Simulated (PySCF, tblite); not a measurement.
# MnH2S2 (sextet): geometry, vibrations, single-point energies, part 2 of 2

tblite 0.8.0 and PySCF 2.14.0. Atoms count from 0. The steps go on from the part before.

## 9. Single point (MnH2S2 (sextet)): BP86-D3(BJ)/ma-def2-SVP

Geometry: PBE-D3(BJ)/ma-def2-SVP, that of another charge or spin state.

What the job is given:

```
{"job": {"kind": "sp", "xc": "BP86", "basis": "ma-def2-SVP", "d3": "d3bj", "grid": 2}, "charge": 0, "multiplicity": 6}
Mn     0.024358     0.295737    -0.045893
S     -0.243922     0.729789     2.192130
H      0.631009    -0.295227     2.457467
S      0.330407     0.070816    -2.307351
H     -0.734022    -0.796862    -2.351438
```

Log:

```text
coarse grid: 25032 points
cycle   1  E = -1937.6585048459  dE =  9.822e+00  |g| = 2.866e+00  |ddm| = 5.727e+01
cycle   2  E = -1908.0028153478  dE =  2.966e+01  |g| = 4.485e+00  |ddm| = 5.812e+01
cycle   3  E = -1940.9584699297  dE = -3.296e+01  |g| = 3.789e+00  |ddm| = 1.032e+01
cycle   4  E = -1940.5442757303  dE =  4.142e-01  |g| = 3.771e+00  |ddm| = 1.638e+00
cycle   5  E = -1940.2232396269  dE =  3.210e-01  |g| = 3.822e+00  |ddm| = 8.188e-01
cycle   6  E = -1940.2585952969  dE = -3.536e-02  |g| = 3.816e+00  |ddm| = 1.339e-01
cycle   7  E = -1940.2116353709  dE =  4.696e-02  |g| = 3.825e+00  |ddm| = 1.370e-01
cycle   8  E = -1939.7839225439  dE =  4.277e-01  |g| = 3.890e+00  |ddm| = 4.784e-01
cycle   9  E = -1939.7019820587  dE =  8.194e-02  |g| = 3.902e+00  |ddm| = 4.064e-01
cycle  10  E = -1854.6361478275  dE =  8.507e+01  |g| = 4.633e+00  |ddm| = 2.918e+02
cycle  11  E = -1922.9897052386  dE = -6.835e+01  |g| = 4.878e+00  |ddm| = 2.917e+02
...
cycle 116  E = -1948.5255895231  dE = -1.899e-07  |g| = 3.601e-04  |ddm| = 6.574e-04
cycle 117  E = -1948.5255896673  dE = -1.442e-07  |g| = 3.142e-04  |ddm| = 5.439e-04
cycle 118  E = -1948.5255899949  dE = -3.276e-07  |g| = 2.159e-04  |ddm| = 1.334e-03
cycle 119  E = -1948.5255901528  dE = -1.579e-07  |g| = 1.480e-04  |ddm| = 8.020e-04
cycle 120  E = -1948.5255902357  dE = -8.284e-08  |g| = 1.356e-04  |ddm| = 5.390e-04
cycle 121  E = -1948.5255902823  dE = -4.667e-08  |g| = 7.523e-05  |ddm| = 4.291e-04
cycle 122  E = -1948.5255903038  dE = -2.146e-08  |g| = 5.684e-05  |ddm| = 2.658e-04
cycle 123  E = -1948.5255903152  dE = -1.140e-08  |g| = 4.437e-05  |ddm| = 1.872e-04
cycle 124  E = -1948.5255903213  dE = -6.071e-09  |g| = 3.025e-05  |ddm| = 1.292e-04
cycle 125  E = -1948.5255903240  dE = -2.698e-09  |g| = 8.071e-05  |ddm| = 3.194e-04
converged SCF energy = -1948.5255903240
```

Wall time 66 s (1 thread of AMD EPYC 9R45, shared host).

## 10. Single point (MnH2S2− (quintet)): BP86-D3(BJ)/ma-def2-SVP

Geometry: PBE-D3(BJ)/ma-def2-SVP.

What the job is given:

```
{"job": {"kind": "sp", "xc": "BP86", "basis": "ma-def2-SVP", "d3": "d3bj", "grid": 2}, "charge": -1, "multiplicity": 5}
Mn     0.024358     0.295737    -0.045893
S     -0.243922     0.729789     2.192130
H      0.631009    -0.295227     2.457467
S      0.330407     0.070816    -2.307351
H     -0.734022    -0.796862    -2.351438
```

Log:

```text
coarse grid: 25032 points
cycle   1  E = -1937.8168361405  dE =  9.663e+00  |g| = 2.885e+00  |ddm| = 5.729e+01
cycle   2  E = -1905.7456338208  dE =  3.207e+01  |g| = 4.537e+00  |ddm| = 5.812e+01
cycle   3  E = -1940.9028660162  dE = -3.516e+01  |g| = 3.803e+00  |ddm| = 1.064e+01
cycle   4  E = -1940.6511480733  dE =  2.517e-01  |g| = 3.787e+00  |ddm| = 1.656e+00
cycle   5  E = -1939.9801567767  dE =  6.710e-01  |g| = 3.900e+00  |ddm| = 3.300e-01
cycle   6  E = -1939.9743319282  dE =  5.825e-03  |g| = 3.903e+00  |ddm| = 1.144e+00
cycle   7  E = -1939.9359890813  dE =  3.834e-02  |g| = 3.907e+00  |ddm| = 1.411e-01
cycle   8  E = -1939.8694928721  dE =  6.650e-02  |g| = 3.918e+00  |ddm| = 3.465e-01
cycle   9  E = -1939.9876499628  dE = -1.182e-01  |g| = 3.904e+00  |ddm| = 4.985e-02
cycle  10  E = -1854.9900640419  dE =  8.500e+01  |g| = 4.593e+00  |ddm| = 3.725e+02
cycle  11  E = -1922.1699302151  dE = -6.718e+01  |g| = 5.029e+00  |ddm| = 3.721e+02
...
cycle  52  E = -1948.3747471786  dE =  5.535e-02  |g| = 5.067e-01  |ddm| = 3.557e+00
cycle  53  E = -1948.5669792058  dE = -1.922e-01  |g| = 1.776e-01  |ddm| = 2.212e+00
cycle  54  E = -1948.5839824909  dE = -1.700e-02  |g| = 4.981e-02  |ddm| = 4.797e-01
cycle  55  E = -1948.5852682775  dE = -1.286e-03  |g| = 8.114e-03  |ddm| = 2.342e-01
cycle  56  E = -1948.5853031166  dE = -3.484e-05  |g| = 5.421e-03  |ddm| = 6.292e-02
cycle  57  E = -1948.5853210002  dE = -1.788e-05  |g| = 2.008e-03  |ddm| = 1.762e-02
cycle  58  E = -1948.5853236678  dE = -2.668e-06  |g| = 5.629e-04  |ddm| = 7.118e-03
cycle  59  E = -1948.5853238640  dE = -1.962e-07  |g| = 1.894e-04  |ddm| = 1.974e-03
cycle  60  E = -1948.5853238918  dE = -2.779e-08  |g| = 4.739e-05  |ddm| = 5.331e-04
cycle  61  E = -1948.5853238937  dE = -1.950e-09  |g| = 1.709e-05  |ddm| = 1.941e-04
converged SCF energy = -1948.5853238937
```

It took 60 s on 1 thread of AMD EPYC 9R45, shared host.

## 11. Single point (MnH₂S₂− (quintet)): BP86-D3(BJ)/ma-def2-SVP in dichloromethane

Geometry: PBE-D3(BJ)/ma-def2-SVP.

What the job is given:

```
{"job": {"kind": "sp", "xc": "BP86", "basis": "ma-def2-SVP", "d3": "d3bj", "grid": 2, "solvent": "dichloromethane"}, "charge": -1, "multiplicity": 5}
Mn     0.024358     0.295737    -0.045893
S     -0.243922     0.729789     2.192130
H      0.631009    -0.295227     2.457467
S      0.330407     0.070816    -2.307351
H     -0.734022    -0.796862    -2.351438
```

Log:

```text
final grid: 47496 points
cycle   1  E = -1948.6529510306  dE = -6.713e-04  |g| = 4.950e-02  |ddm| = 8.113e-01
cycle   2  E = -1948.6360537801  dE =  1.690e-02  |g| = 1.868e-01  |ddm| = 4.446e-01
cycle   3  E = -1948.6541518682  dE = -1.810e-02  |g| = 2.324e-02  |ddm| = 3.697e-01
cycle   4  E = -1948.6544796144  dE = -3.277e-04  |g| = 2.200e-03  |ddm| = 3.467e-02
cycle   5  E = -1948.6544828704  dE = -3.256e-06  |g| = 8.317e-04  |ddm| = 8.122e-03
cycle   6  E = -1948.6544833332  dE = -4.628e-07  |g| = 2.922e-04  |ddm| = 2.393e-03
cycle   7  E = -1948.6544833989  dE = -6.565e-08  |g| = 3.480e-05  |ddm| = 1.121e-03
cycle   8  E = -1948.6544834020  dE = -3.120e-09  |g| = 9.799e-06  |ddm| = 3.099e-04
converged SCF energy = -1948.6544834020
```

Run time: 1.2 s. Hardware: 1 thread of AMD EPYC 9R45, shared host.

## 12. Single point (MnH2S2− (quintet)): BP86-D3(BJ)/ma-def2-SVP in tetrahydrofuran

Geometry: PBE-D3(BJ)/ma-def2-SVP.

What the job is given:

```
{"job": {"kind": "sp", "xc": "BP86", "basis": "ma-def2-SVP", "d3": "d3bj", "grid": 2, "solvent": "tetrahydrofuran"}, "charge": -1, "multiplicity": 5}
Mn     0.024358     0.295737    -0.045893
S     -0.243922     0.729789     2.192130
H      0.631009    -0.295227     2.457467
S      0.330407     0.070816    -2.307351
H     -0.734022    -0.796862    -2.351438
```

Log:

```text
final grid: 47496 points
cycle   1  E = -1948.6511198448  dE = -6.050e-04  |g| = 4.859e-02  |ddm| = 7.930e-01
cycle   2  E = -1948.6346677197  dE =  1.645e-02  |g| = 1.842e-01  |ddm| = 4.397e-01
cycle   3  E = -1948.6522793306  dE = -1.761e-02  |g| = 2.271e-02  |ddm| = 3.651e-01
cycle   4  E = -1948.6525933354  dE = -3.140e-04  |g| = 2.163e-03  |ddm| = 3.411e-02
cycle   5  E = -1948.6525964492  dE = -3.114e-06  |g| = 8.141e-04  |ddm| = 7.974e-03
cycle   6  E = -1948.6525968539  dE = -4.047e-07  |g| = 2.847e-04  |ddm| = 2.323e-03
cycle   7  E = -1948.6525969136  dE = -5.971e-08  |g| = 3.411e-05  |ddm| = 1.065e-03
cycle   8  E = -1948.6525969162  dE = -2.597e-09  |g| = 9.694e-06  |ddm| = 2.832e-04
converged SCF energy = -1948.6525969162
```

It took 1.2 s on 1 thread of AMD EPYC 9R45, shared host.

## 13. Single point (MnH2S2−): BP86-D3(BJ)/ma-def2-SVP

Geometry: PBE-D3(BJ)/ma-def2-SVP, that of another charge or spin state.

What the job is given:

```
{"job": {"kind": "sp", "xc": "BP86", "basis": "ma-def2-SVP", "d3": "d3bj", "grid": 2}, "charge": -1, "multiplicity": 7}
Mn     0.051325     0.384040    -0.072919
S     -0.284221     0.660754     2.153404
H      0.701369    -0.199152     2.546584
S      0.219446     0.092003    -2.317808
H     -0.678008    -0.938161    -2.360702
```

Log:

```text
coarse grid: 25032 points
cycle   1  E = -1938.0754605595  dE =  9.422e+00  |g| = 2.867e+00  |ddm| = 5.062e+01
cycle   2  E = -1904.8707820248  dE =  3.320e+01  |g| = 4.511e+00  |ddm| = 5.182e+01
cycle   3  E = -1944.5749484496  dE = -3.970e+01  |g| = 2.796e+00  |ddm| = 1.029e+01
cycle   4  E = -1947.9291161950  dE = -3.354e+00  |g| = 1.024e+00  |ddm| = 2.704e+00
cycle   5  E = -1948.4089196576  dE = -4.798e-01  |g| = 3.912e-01  |ddm| = 3.295e+00
cycle   6  E = -1948.4760460666  dE = -6.713e-02  |g| = 2.845e-01  |ddm| = 2.763e+00
cycle   7  E = -1948.5262152632  dE = -5.017e-02  |g| = 9.883e-02  |ddm| = 1.354e+00
cycle   8  E = -1948.5317819118  dE = -5.567e-03  |g| = 3.959e-02  |ddm| = 5.090e-01
cycle   9  E = -1948.5329579829  dE = -1.176e-03  |g| = 9.688e-03  |ddm| = 1.548e-01
cycle  10  E = -1948.5330190587  dE = -6.108e-05  |g| = 3.553e-03  |ddm| = 9.332e-02
cycle  11  E = -1948.5330286628  dE = -9.604e-06  |g| = 6.003e-04  |ddm| = 2.058e-02
final grid: 47496 points
cycle  12  E = -1948.5330727016  dE =  3.739e-07  |g| = 1.136e-03  |ddm| = 1.739e-02
cycle  13  E = -1948.5330669735  dE =  5.728e-06  |g| = 3.288e-03  |ddm| = 1.577e-02
cycle  14  E = -1948.5330732191  dE = -6.246e-06  |g| = 6.987e-04  |ddm| = 1.057e-02
cycle  15  E = -1948.5330735725  dE = -3.534e-07  |g| = 9.028e-05  |ddm| = 2.797e-03
cycle  16  E = -1948.5330735788  dE = -6.256e-09  |g| = 1.933e-05  |ddm| = 5.941e-04
converged SCF energy = -1948.5330735788
```

Wall time 39 s (1 thread of AMD EPYC 9R45, shared host).

## 14. Single point (MnH2S2− (quintet)): PBE-D3(BJ)/ma-def2-SVP

Geometry: PBE-D3(BJ)/ma-def2-SVP, that of another charge or spin state.

What the job is given:

```
{"job": {"kind": "sp", "xc": "PBE", "basis": "ma-def2-SVP", "d3": "d3bj", "grid": 2}, "charge": -1, "multiplicity": 5}
Mn     0.051325     0.384040    -0.072919
S     -0.284221     0.660754     2.153404
H      0.701369    -0.199152     2.546584
S      0.219446     0.092003    -2.317808
H     -0.678008    -0.938161    -2.360702
```

Log:

```text
final grid: 47496 points
cycle   1  E = -1947.7446827201  dE =  8.838e-06  |g| = 4.138e-03  |ddm| = 9.111e-03
cycle   2  E = -1947.7444608422  dE =  2.219e-04  |g| = 2.065e-02  |ddm| = 4.418e-02
cycle   3  E = -1947.7446919979  dE = -2.312e-04  |g| = 1.736e-04  |ddm| = 3.689e-02
cycle   4  E = -1947.7446920173  dE = -1.944e-08  |g| = 2.577e-05  |ddm| = 4.242e-04
cycle   5  E = -1947.7446920178  dE = -5.075e-10  |g| = 1.463e-05  |ddm| = 1.112e-04
converged SCF energy = -1947.7446920178
```

Run time: 70 s. Hardware: 1 thread of AMD EPYC 9R45, shared host; peak memory 0.54 GiB.

## 15. Single point (MnH2S2 (sextet)): PBE-D3(BJ)/ma-def2-SVP

Geometry: PBE-D3(BJ)/ma-def2-SVP, that of another charge or spin state.

What the job is given:

```
{"job": {"kind": "sp", "xc": "PBE", "basis": "ma-def2-SVP", "d3": "d3bj", "grid": 2}, "charge": 0, "multiplicity": 6}
Mn     0.024358     0.295737    -0.045893
S     -0.243922     0.729789     2.192130
H      0.631009    -0.295227     2.457467
S      0.330407     0.070816    -2.307351
H     -0.734022    -0.796862    -2.351438
```

Log:

```text
coarse grid: 25032 points
cycle   1  E = -1937.2157960210  dE =  9.421e+00  |g| = 2.830e+00  |ddm| = 8.025e+00
cycle   2  E = -1907.5672933957  dE =  2.965e+01  |g| = 4.542e+00  |ddm| = 1.344e+01
cycle   3  E = -1939.5071637468  dE = -3.194e+01  |g| = 3.853e+00  |ddm| = 1.016e+01
cycle   4  E = -1939.6282059921  dE = -1.210e-01  |g| = 3.781e+00  |ddm| = 1.504e+00
cycle   5  E = -1939.2965060600  dE =  3.317e-01  |g| = 3.833e+00  |ddm| = 1.151e+00
cycle   6  E = -1939.2450869076  dE =  5.142e-02  |g| = 3.842e+00  |ddm| = 1.105e-01
cycle   7  E = -1939.2292014195  dE =  1.589e-02  |g| = 3.846e+00  |ddm| = 1.086e+00
cycle   8  E = -1938.9479982044  dE =  2.812e-01  |g| = 3.889e+00  |ddm| = 1.108e+00
cycle   9  E = -1938.9718420910  dE = -2.384e-02  |g| = 3.886e+00  |ddm| = 9.845e-01
cycle  10  E = -1851.5910803993  dE =  8.738e+01  |g| = 4.821e+00  |ddm| = 1.571e+02
cycle  11  E = -1922.8407131666  dE = -7.125e+01  |g| = 4.694e+00  |ddm| = 1.576e+02
...
cycle  43  E = -1947.4452551156  dE = -6.921e-02  |g| = 5.983e-01  |ddm| = 1.698e+00
cycle  44  E = -1947.5671646371  dE = -1.219e-01  |g| = 4.565e-01  |ddm| = 1.729e+00
cycle  45  E = -1947.6870616232  dE = -1.199e-01  |g| = 7.193e-02  |ddm| = 9.463e-01
cycle  46  E = -1947.6887295336  dE = -1.668e-03  |g| = 4.979e-02  |ddm| = 2.458e-01
cycle  47  E = -1947.6903332244  dE = -1.604e-03  |g| = 8.669e-03  |ddm| = 1.000e-01
cycle  48  E = -1947.6903764746  dE = -4.325e-05  |g| = 3.181e-03  |ddm| = 2.875e-02
cycle  49  E = -1947.6903819545  dE = -5.480e-06  |g| = 1.261e-03  |ddm| = 7.907e-03
cycle  50  E = -1947.6903829124  dE = -9.579e-07  |g| = 2.912e-04  |ddm| = 1.947e-03
cycle  51  E = -1947.6903829624  dE = -4.998e-08  |g| = 1.062e-04  |ddm| = 1.069e-03
cycle  52  E = -1947.6903829696  dE = -7.220e-09  |g| = 3.176e-05  |ddm| = 2.812e-04
converged SCF energy = -1947.6903829696
```

It took 34 s on 1 thread of AMD EPYC 9R45, shared host; peak memory 0.42 GiB.

## 16. Single point (MnH₂S₂− (quintet)): PBE-D3(BJ)/ma-def2-SVP

Geometry: PBE-D3(BJ)/ma-def2-SVP.

What the job is given:

```
{"job": {"kind": "sp", "xc": "PBE", "basis": "ma-def2-SVP", "d3": "d3bj", "grid": 2}, "charge": -1, "multiplicity": 5}
Mn     0.024358     0.295737    -0.045893
S     -0.243922     0.729789     2.192130
H      0.631009    -0.295227     2.457467
S      0.330407     0.070816    -2.307351
H     -0.734022    -0.796862    -2.351438
```

Log:

```text
final grid: 47496 points
cycle   1  E = -1947.7455837372  dE =  6.808e-05  |g| = 1.140e-02  |ddm| = 2.702e-02
cycle   2  E = -1947.7439832175  dE =  1.601e-03  |g| = 5.570e-02  |ddm| = 1.247e-01
cycle   3  E = -1947.7456546628  dE = -1.671e-03  |g| = 4.071e-04  |ddm| = 1.017e-01
cycle   4  E = -1947.7456547767  dE = -1.140e-07  |g| = 1.138e-04  |ddm| = 1.321e-03
cycle   5  E = -1947.7456547830  dE = -6.281e-09  |g| = 5.991e-05  |ddm| = 2.807e-04
converged SCF energy = -1947.7456547830
```

Wall time 69 s (1 thread of AMD EPYC 9R45, shared host); peak memory 0.54 GiB.

## 17. Single point (MnH₂S₂− (quintet)): PBE-D3(BJ)/ma-def2-SVP in dichloromethane

Geometry: PBE-D3(BJ)/ma-def2-SVP.

What the job is given:

```
{"job": {"kind": "sp", "xc": "PBE", "basis": "ma-def2-SVP", "d3": "d3bj", "grid": 2, "solvent": "dichloromethane"}, "charge": -1, "multiplicity": 5}
Mn     0.024358     0.295737    -0.045893
S     -0.243922     0.729789     2.192130
H      0.631009    -0.295227     2.457467
S      0.330407     0.070816    -2.307351
H     -0.734022    -0.796862    -2.351438
```

Log:

```text
final grid: 47496 points
cycle   1  E = -1947.8124540886  dE = -7.345e-04  |g| = 5.493e-02  |ddm| = 8.753e-01
cycle   2  E = -1947.7893566566  dE =  2.310e-02  |g| = 2.160e-01  |ddm| = 5.292e-01
cycle   3  E = -1947.8140085114  dE = -2.465e-02  |g| = 2.332e-02  |ddm| = 4.226e-01
cycle   4  E = -1947.8143508669  dE = -3.424e-04  |g| = 2.704e-03  |ddm| = 3.599e-02
cycle   5  E = -1947.8143555516  dE = -4.685e-06  |g| = 8.626e-04  |ddm| = 7.914e-03
cycle   6  E = -1947.8143560607  dE = -5.091e-07  |g| = 3.127e-04  |ddm| = 1.799e-03
cycle   7  E = -1947.8143561411  dE = -8.045e-08  |g| = 3.444e-05  |ddm| = 1.049e-03
cycle   8  E = -1947.8143561454  dE = -4.268e-09  |g| = 1.006e-05  |ddm| = 3.371e-04
converged SCF energy = -1947.8143561454
```

Wall time 1.3 s (1 thread of AMD EPYC 9R45, shared host); peak memory 0.42 GiB.

## 18. Single point (MnH₂S₂−): PBE-D3(BJ)/ma-def2-SVP

Geometry: PBE-D3(BJ)/ma-def2-SVP, that of another charge or spin state.

What the job is given:

```
{"job": {"kind": "sp", "xc": "PBE", "basis": "ma-def2-SVP", "d3": "d3bj", "grid": 2}, "charge": -1, "multiplicity": 7}
Mn     0.051325     0.384040    -0.072919
S     -0.284221     0.660754     2.153404
H      0.701369    -0.199152     2.546584
S      0.219446     0.092003    -2.317808
H     -0.678008    -0.938161    -2.360702
```

Log:

```text
coarse grid: 25032 points
cycle   1  E = -1937.4475006314  dE =  9.206e+00  |g| = 2.847e+00  |ddm| = 2.560e+01
cycle   2  E = -1904.2617062301  dE =  3.319e+01  |g| = 4.560e+00  |ddm| = 2.786e+01
cycle   3  E = -1943.2066957183  dE = -3.894e+01  |g| = 2.936e+00  |ddm| = 1.032e+01
cycle   4  E = -1945.6334153831  dE = -2.427e+00  |g| = 1.992e+00  |ddm| = 2.127e+00
cycle   5  E = -1946.6961418297  dE = -1.063e+00  |g| = 1.192e+00  |ddm| = 3.695e+00
cycle   6  E = -1945.8124175935  dE =  8.837e-01  |g| = 1.340e+00  |ddm| = 5.955e+00
cycle   7  E = -1947.5826020157  dE = -1.770e+00  |g| = 4.233e-01  |ddm| = 6.256e+00
cycle   8  E = -1947.6912121071  dE = -1.086e-01  |g| = 9.206e-02  |ddm| = 2.946e+00
cycle   9  E = -1947.6939496053  dE = -2.737e-03  |g| = 6.451e-02  |ddm| = 6.922e-01
cycle  10  E = -1947.6970349263  dE = -3.085e-03  |g| = 1.306e-02  |ddm| = 2.112e-01
cycle  11  E = -1947.6971430014  dE = -1.081e-04  |g| = 5.127e-03  |ddm| = 1.141e-01
cycle  12  E = -1947.6971571760  dE = -1.417e-05  |g| = 1.928e-03  |ddm| = 2.115e-02
cycle  13  E = -1947.6971603351  dE = -3.159e-06  |g| = 5.177e-04  |ddm| = 2.236e-02
final grid: 47496 points
cycle  14  E = -1947.6971760251  dE =  5.090e-07  |g| = 1.032e-03  |ddm| = 2.223e-02
cycle  15  E = -1947.6971701672  dE =  5.858e-06  |g| = 3.270e-03  |ddm| = 1.772e-02
cycle  16  E = -1947.6971766305  dE = -6.463e-06  |g| = 5.069e-04  |ddm| = 1.214e-02
cycle  17  E = -1947.6971767955  dE = -1.651e-07  |g| = 5.293e-05  |ddm| = 1.997e-03
cycle  18  E = -1947.6971767974  dE = -1.865e-09  |g| = 1.450e-05  |ddm| = 2.162e-04
converged SCF energy = -1947.6971767974
```

Run time: 37 s. Hardware: 1 thread of AMD EPYC 9R45, shared host; peak memory 0.42 GiB.

## 19. Results

The summary covers parts 1 to 2.

| quantity | value |
| --- | --- |
| strongest single infrared mode (GFN2-xTB) | 2061 cm⁻¹, 218 km/mol |
| zero-point energy (GFN2-xTB) | 8.9 kcal/mol |
| rotational constants (main isotopes) | 131.19, 1.48, 1.48 GHz |

All 9 modes are real, so the xTB geometry is a minimum. The strongest single mode, at 2061 cm⁻¹, moves mainly H2. Unscaled tight-binding wavenumbers are off by several per cent, some by more. Its intensities can rank the bands wrongly. The optimisation took 17 steps and gained 0.659 eV; among the close pairs (by a distance rule), Mn0–H2 changed most, from 2.179 to 2.761 Å (PBE/ma-def2-SVP). No frequency check was run at this level, so the end point may be a saddle. In steps 5, 10, 14, 16, 17 the state is spin-contaminated.
